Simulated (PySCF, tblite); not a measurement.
# C4H11GaO2Si: geometry, infrared bands and NMR shifts

What infrared bands and NMR shifts should C4H11GaO2Si (`C=[C](OCC)[GaH][O][SiH3]`) show?

Programs: tblite 0.8.0 and PySCF 2.14.0, with density-fitted response routines of our own. Each step states its level of theory. These are calculated values for one molecule in the gas phase, unless marked as measured. Atoms are numbered from 0 throughout.

**1. The molecule as given**

19 atoms, charge 0, multiplicity 1; geometry from: force field or distance geometry start.

Bonds of the start (Å): C0–C1 1.33, C1–O2 1.37, O2–C3 1.39, C3–C4 1.53, C1–Ga5 2.15, Ga5–O6 2.07, O6–Si7 1.73, C0–H8 1.10, C0–H9 1.09, C3–H10 1.12, C3–H11 1.11, C4–H12 1.11, C4–H13 1.11, C4–H14 1.11, Ga5–H15 1.64, Si7–H16 1.45, Si7–H17 1.48, Si7–H18 1.49.

**2. Relaxing the molecule with GFN2-xTB**

What the job is given:

```
{"job": {"kind": "relax", "xc": "GFN2-xTB", "basis": "xTB"}, "charge": 0, "multiplicity": 1}
C     -0.492200     1.859500     0.642300
C     -0.268700     0.881600    -0.230000
O     -1.290100     0.033900    -0.548600
C     -2.163800    -0.594900     0.331700
C     -3.177800    -1.449200    -0.429700
Ga     1.735400     0.738800    -0.987000
O      2.431800     0.346300     0.922200
Si     3.879000    -0.382400     0.324900
H     -1.485900     2.000600     1.080400
H      0.325700     2.530700     0.910400
H     -1.661000    -1.294000     1.048100
H     -2.746500     0.125700     0.949700
H     -4.106400    -1.509500     0.169300
H     -2.755800    -2.471600    -0.560500
H     -3.428100    -0.978000    -1.401700
H      2.430500     1.877800    -1.933700
H      4.871000    -0.611400     1.362600
H      4.381600     0.537500    -0.721700
H      3.511300    -1.632100    -0.388600
```

Run with:

```sh
> OMP_NUM_THREADS=1 python probes_run.py task.json out
```

This one command runs all jobs of the session in turn.

**Question.** This job is followed by: GFN2-xTB harmonic vibrations, gas phase; GIAO PBE0/pcSseg-1 NMR shielding, non-relativistic, gas phase. What will the session give for the following? strongest single infrared mode (GFN2-xTB); zero-point energy (GFN2-xTB); 13C shifts against TMS (PBE0/pcSseg-1); 1H shifts against TMS (PBE0/pcSseg-1, means over atoms taken as alike); 17O shifts against H2O (PBE0/pcSseg-1); 29Si shifts against TMS (PBE0/pcSseg-1); shieldings of Ga (PBE0/pcSseg-1).

The runs gave:

```
                                                              quantity                                   value
                             strongest single infrared mode (GFN2-xTB)                    812 cm⁻¹, 584 km/mol
                                          zero-point energy (GFN2-xTB)                           82.9 kcal/mol
                                13C shifts against TMS (PBE0/pcSseg-1)             175.8, 94.0, 65.0, 16.7 ppm
1H shifts against TMS (PBE0/pcSseg-1, means over atoms taken as alike)  5.63, 5.42, 4.76, 4.72, 3.72, 1.42 ppm
                                17O shifts against H2O (PBE0/pcSseg-1)                         172.1, 75.7 ppm
                               29Si shifts against TMS (PBE0/pcSseg-1)                               -40.0 ppm
                                      shieldings of Ga (PBE0/pcSseg-1)                          Ga5 1418.2 ppm
```

In words: Over 199 steps the energy fell by 2.164 eV; of the close pairs, Ga5–Si7 changed most, 2.752 to 3.379 Å. All 51 modes are real, so the xTB geometry is a minimum. The strongest single mode, at 812 cm⁻¹, moves mainly H16, H18 and H17. GFN2-xTB is a fitted tight-binding method: band positions and strengths are rough. Its intensities can rank the bands wrongly. The most deshielded carbon is C1 (alkene carbon bearing oxygen), at 175.8 ppm: an sp2 carbon further deshielded by the attached heteroatom. At PBE0/pcSseg-1: Shielding is most anisotropic at Ga5 (span 295 ppm, paramagnetic term -1224 ppm). Spin-orbit coupling is left out, which matters for shieldings and couplings at and beside the heavy atoms.

Wall time with 19 atoms in the input: PBE0/pcSseg-1 NMR shielding in PySCF, 88 s, on one thread of Arm Neoverse N1. The hosts were shared with other jobs, which can slow a run.
